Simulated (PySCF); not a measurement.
# MnI₄ (-2): ligand-field states, spin distribution, part 2 of 2

PySCF 2.14.0. Atoms count from 0. Earlier steps stand in the parts before.

## 8. Ligand-field states: state-averaged CASSCF (basis x2c-TZVPall) in water

What the job is given:

```
{"job": {"kind": "lf", "basis": "x2c-TZVPall", "nevpt": true, "solvent": "water"}, "charge": -2, "metal": "Mn", "open_shell": "d5"}
Mn     0.000000     0.000000     0.000000
I      1.580240     1.580240     1.580240
I     -1.580240     1.580240    -1.580240
I      1.580240    -1.580240    -1.580240
I     -1.580240    -1.580240     1.580240
```

Method: state-averaged CASSCF of the metal d shell, SC-NEVPT2 on the averaged canonical orbitals, state-interaction spin-orbit coupling.

Output:

```text
basis functions 288, electrons 239, active (5e, 5o)
stage 1: DIIS on the effective Fock matrix, level shift 0.30
cycle   1  E = -29603.6608726124  dE = -2.960e+04  max|g| = 2.613e+00
cycle   2  E = -29607.9510062642  dE = -4.290e+00  max|g| = 1.549e+00
cycle   3  E = -29608.9868644190  dE = -1.036e+00  max|g| = 8.802e-01
cycle   4  E = -29609.1169870543  dE = -1.301e-01  max|g| = 1.470e-01
cycle   5  E = -29609.1643520365  dE = -4.736e-02  max|g| = 1.113e-01
cycle   6  E = -29609.1555681003  dE =  8.784e-03  max|g| = 6.042e-02
cycle   7  E = -29609.1678591904  dE = -1.229e-02  max|g| = 3.612e-02
cycle   8  E = -29609.1732333736  dE = -5.374e-03  max|g| = 1.372e-02
cycle   9  E = -29609.1641579152  dE =  9.075e-03  max|g| = 6.300e-02
cycle  10  E = -29609.1144291120  dE =  4.973e-02  max|g| = 1.604e-01
cycle  11  E = -29608.9465477120  dE =  1.679e-01  max|g| = 3.657e-01
cycle  12  E = -29608.0873436302  dE =  8.592e-01  max|g| = 8.221e-01
cycle  13  E = -29606.0313781810  dE =  2.056e+00  max|g| = 1.548e+00
cycle  14  E = -29603.8555447309  dE =  2.176e+00  max|g| = 1.736e+00
cycle  15  E = -29602.6058147770  dE =  1.250e+00  max|g| = 1.985e+00
stage 2: quasi-Newton rotations from the point of smallest gradient
cycle  17  E = -29609.1740959848  dE = -8.626e-04  max|g| = 2.484e-03
cycle  18  E = -29609.1741450845  dE = -4.910e-05  max|g| = 2.036e-03
cycle  19  E = -29609.1741477747  dE = -2.690e-06  max|g| = 1.305e-03
cycle  20  E = -29609.1741486401  dE = -8.655e-07  max|g| = 6.709e-05
cycle  21  E = -29609.1741486603  dE = -2.013e-08  max|g| = 3.240e-05
cycle  22  E = -29609.1741486630  dE = -2.692e-09  max|g| = 1.192e-05
cycle  23  E = -29609.1741486632  dE = -2.547e-10  max|g| = 2.043e-06
converged average energy = -29609.1741486632

 mult deg   label        CASSCF/cm-1   NEVPT2/cm-1
   6   1   6A1                 0.0           0.0
   4   3   4T1             29059.7       25876.5
   4   3   4T2             29394.6       26678.0
   4   1   4A1             29606.6       27012.6
   4   2   4E              29663.8       27046.8
   4   3   4T1             34743.4       30804.9
   4   3   4T2             36563.8       31827.7
   4   2   4E              36999.2       32430.2
   2   3   2T2             41521.6       37946.2
   2   1   2A2             41665.3       38350.5
   2   3   2T1             41849.2       38671.2
   2   3   2T2             41941.7       38889.4
   2   2   2E              42053.2       39107.7
   2   1   2A1             42192.9       39363.7
   2   3   2T2             46574.8       40276.3
   2   2   2E              47675.3       41541.3
   2   3   2T1             48810.0       43116.4
   4   3   4T1             49541.5       43169.5
   2   1   2A2             48930.7       43458.4
   4   1   4A2             50119.1       43768.4
   4   3   4T2             49993.2       43831.6
   2   3   2T2             49662.4       44159.5
   2   3   2T1             51717.9       46385.6
   2   2   2E              52004.4       46760.5
   2   3   2T1             52134.3       47137.8
   2   1   2A1             53456.3       47430.2
   2   2   2E              53834.2       48162.1
   2   3   2T1             53863.8       48181.5
   2   3   2T2             52912.6       48230.3
   2   3   2T2             53876.5       48390.8
   2   3   2T2             57535.9       50397.4
   2   3   2T1             57765.1       50714.8
   2   1   2A2             57897.1       51026.9
   2   1   2A1             63789.1       54994.1
   2   2   2E              70562.0       61002.9
   2   3   2T2             70705.5       61280.2
   2   2   2E              77861.2       67804.0
   2   4   2G              77831.3       67876.6
   2   3   2T2             77919.2       67995.4
   2   3   2T1             95411.1       81332.4
   2   2   2E             102821.1       87718.9
   2   3   2T2            103072.5       87931.4

spin-orbit levels / cm-1
      0.00  x6  6A1 1.00
  25864.32  x2  4T1 1.00
  25869.44  x4  4T1 1.00
  25875.78  x4  4T1 1.00
  25884.77  x2  4T1 1.00
  26658.90  x4  4T2 1.00
  26659.49  x2  4T2 1.00
  26687.91  x4  4T2 1.00
  26698.88  x2  4T2 1.00
  27011.36  x4  4A1 0.98
  27043.88  x2  4E 1.00
  27046.71  x4  4E 0.98
  27047.86  x2  4E 1.00
  30697.25  x2  4T1 0.93 4E 0.05
  30702.27  x4  4T1 0.92 4T2 0.06
  30713.39  x4  4T1 0.93 4T2 0.05
  30753.99  x2  4T1 0.98
  31766.27  x2  4T2 0.98
  31841.62  x4  4T2 0.96 4T1 0.04
```

Run time: 1.8 min. Hardware: 1 thread of Arm Neoverse V2, shared host; peak memory 1.2 GiB.

In short:

```
             quantity     value
spin-orbit constant ζ  263 cm⁻¹
```

Powder susceptibility:

```csv
T (K),χT (cm³ K/mol),μ(eff)
2,4.386,5.92
20,4.386,5.92
100,4.386,5.92
300,4.386,5.92
```

## 9. Ligand-field states: state-averaged CASSCF (avg hs) in water

What the job is given:

```
{"job": {"kind": "lf", "basis": {"metal": "x2c-TZVPall", "ligand": "x2c-SVPall"}, "nevpt": true, "solvent": "water", "avg": "hs"}, "charge": -2, "metal": "Mn", "open_shell": "d5"}
Mn     0.000000     0.000000     0.000000
I      1.580240     1.580240     1.580240
I     -1.580240     1.580240    -1.580240
I      1.580240    -1.580240    -1.580240
I     -1.580240    -1.580240     1.580240
```

With the program's defaults for keys left out, this is: state-averaged CASSCF of the metal d shell, SC-NEVPT2 on the averaged canonical orbitals, state-interaction spin-orbit coupling.

Output:

```text
basis functions 192, electrons 239, active (5e, 5o)
stage 1: DIIS on the effective Fock matrix, level shift 0.30
cycle   1  E = -29598.1814785213  dE = -2.960e+04  max|g| = 3.173e+00
cycle   2  E = -29603.3297726206  dE = -5.148e+00  max|g| = 1.896e+00
cycle   3  E = -29603.7213934152  dE = -3.916e-01  max|g| = 2.354e+00
cycle   4  E = -29605.3145967378  dE = -1.593e+00  max|g| = 8.266e-01
cycle   5  E = -29606.0959606614  dE = -7.814e-01  max|g| = 2.578e-01
cycle   6  E = -29606.0914980339  dE =  4.463e-03  max|g| = 3.266e-01
cycle   7  E = -29606.0671797802  dE =  2.432e-02  max|g| = 2.716e-01
cycle   8  E = -29606.0630491955  dE =  4.131e-03  max|g| = 3.703e-01
cycle   9  E = -29606.0067618784  dE =  5.629e-02  max|g| = 4.472e-01
cycle  10  E = -29605.8656605407  dE =  1.411e-01  max|g| = 5.672e-01
cycle  11  E = -29605.6161515040  dE =  2.495e-01  max|g| = 7.154e-01
cycle  12  E = -29604.3395026737  dE =  1.277e+00  max|g| = 1.254e+00
cycle  13  E = -29603.2384365170  dE =  1.101e+00  max|g| = 1.694e+00
cycle  14  E = -29602.1811361758  dE =  1.057e+00  max|g| = 1.960e+00
cycle  15  E = -29601.6194171549  dE =  5.617e-01  max|g| = 1.958e+00
stage 2: quasi-Newton rotations from the point of smallest gradient
cycle  17  E = -29606.2211150665  dE = -1.252e-01  max|g| = 1.025e-01
cycle  18  E = -29606.2324975537  dE = -1.138e-02  max|g| = 1.795e-01
cycle  19  E = -29606.2580995759  dE = -2.560e-02  max|g| = 1.413e-02
cycle  20  E = -29606.2586852867  dE = -5.857e-04  max|g| = 3.628e-03
cycle  21  E = -29606.2587486630  dE = -6.338e-05  max|g| = 1.110e-03
cycle  22  E = -29606.2587517232  dE = -3.060e-06  max|g| = 5.098e-04
cycle  23  E = -29606.2587521286  dE = -4.054e-07  max|g| = 2.332e-04
cycle  24  E = -29606.2587521469  dE = -1.828e-08  max|g| = 4.765e-05
cycle  25  E = -29606.2587521492  dE = -2.325e-09  max|g| = 2.663e-05
cycle  26  E = -29606.2587521493  dE = -1.273e-10  max|g| = 8.054e-06
converged average energy = -29606.2587521493

 mult deg   label        CASSCF/cm-1   NEVPT2/cm-1
   6   1   6A1                 0.0           0.0
   4   3   4T1             30511.3       26552.6
   4   3   4T2             30846.2       27194.9
   4   1   4A1             30980.4       27431.1
   4   2   4E              31040.2       27482.7
   4   3   4T1             36278.3       31023.1
   4   3   4T2             38359.8       32436.7
   4   2   4E              38668.4       32895.7
   2   3   2T2             43596.3       38962.6
   2   1   2A2             43750.6       39251.4
   2   3   2T1             43870.6       39493.9
   2   3   2T2             43984.3       39675.0
   2   2   2E              44083.0       39850.6
   2   1   2A1             44163.1       40020.1
   2   3   2T2             48939.7       41192.5
   2   2   2E              50003.4       42323.3
   2   3   2T1             51110.7       43818.9
   4   3   4T1             51972.0       43907.7
   2   1   2A2             51260.2       44015.5
   4   2   4F              52258.2       44373.6
   4   1   4F              52261.6       44395.6
   4   1   4F              52261.6       44399.3
   2   3   2T2             51935.5       44741.9
   2   3   2T1             54210.5       47234.2
   2   2   2E              54446.4       47510.0
   2   3   2T1             54541.7       47821.2
   2   1   2A1             55988.4       48254.2
   2   3   2T2             55223.1       48719.9
   2   3   2T1             56336.1       48841.6
   2   2   2E              56316.4       48842.3
   2   3   2T2             56336.3       48911.7
   2   3   2T2             60271.2       51263.5
   2   3   2T1             60471.8       51499.3
   2   1   2A2             60560.7       51782.5
   2   1   2A1             66803.5       55917.4
   2   2   2E              73885.4       61988.4
   2   3   2T2             74001.4       62198.8
   2   2   2E              81494.5       68950.7
   2   3   2T1             81488.2       68975.8
   2   1   2A1             81500.5       69046.8
   2   3   2T2             81547.4       69060.9
   2   3   2T1             99882.9       82706.5
   2   2   2E             107727.4       89229.7
   2   3   2T2            107839.2       89356.7

spin-orbit levels / cm-1
      0.00  x6  6A1 1.00
  26543.32  x4  4T1 1.00
  26546.61  x2  4T1 1.00
  26551.13  x2  4T1 1.00
  26554.71  x4  4T1 1.00
  27177.94  x2  4T2 1.00
  27178.26  x4  4T2 1.00
  27203.70  x4  4T2 1.00
  27211.70  x2  4T2 1.00
  27429.82  x4  4A1 0.99
  27479.42  x2  4E 1.00
  27482.38  x4  4E 0.99
  27483.83  x2  4E 1.00
  30911.79  x2  4T1 0.94 4E 0.04
  30915.40  x4  4T1 0.93 4T2 0.05
  30938.03  x4  4T1 0.95 4T2 0.03
  30984.41  x2  4T1 0.98
  32373.58  x2  4T2 0.99
  32448.29  x4  4T2 0.97
```

Wall time 41 s (1 thread of Arm Neoverse V2, shared host); peak memory 0.9 GiB.

From this job:

```csv
quantity,value
spin-orbit constant ζ,289 cm⁻¹
```

Powder susceptibility:

| T (K) | χT (cm³ K/mol) | μ(eff) |
| --- | --- | --- |
| 2 | 4.386 | 5.92 |
| 20 | 4.386 | 5.92 |
| 100 | 4.386 | 5.92 |
| 300 | 4.386 | 5.92 |

## 10. Ligand field across the series

From the NEVPT2 states (cm⁻¹; the spread is that of the fitted one-electron ligand-field levels):

```
step            setting  ground state    next state  orbital spread  Racah B    ζ  μ(eff), 300 K
   3           as given           6A1  4T1 at 25950            1650      845  265           5.92
   8  basis x2c-TZVPall           6A1  4T1 at 25876            1665      841  263           5.92
   9             avg hs           6A1  4T1 at 26553            1489      855  289           5.92
```

## 11. Results

What follows sums up all 2 parts.

```
                                                         quantity                               value
                                                      point group                                  Td
                             rotational constants (main isotopes)                0.20, 0.20, 0.20 GHz
   spin-orbit constant ζ (step 3, state-averaged CASSCF in water)                            265 cm⁻¹
ground multiplicity, μ(eff) at 300 K (step 3, 4 donors at 2.74 Å)                          6, 5.92 μB
ground multiplicity, μ(eff) at 300 K (step 8, 4 donors at 2.74 Å)                          6, 5.92 μB
ground multiplicity, μ(eff) at 300 K (step 9, 4 donors at 2.74 Å)                          6, 5.92 μB
                                                             runs  1 failed, 0 ended on unsound input
```

What this shows: Over 2 steps the energy fell by 0.010 eV; of the close pairs, Mn0–I4 changed most, 2.779 to 2.737 Å. In step 3, χT goes from 4.39 at 2 K to 4.39 cm³ K/mol at 300 K: nearly flat, so one level governs the whole range. The spread of the ligand-field levels runs from 1489 cm⁻¹ (avg hs) to 1665 cm⁻¹ (basis x2c-TZVPall); μ(eff) at 300 K: 5.92 μB.
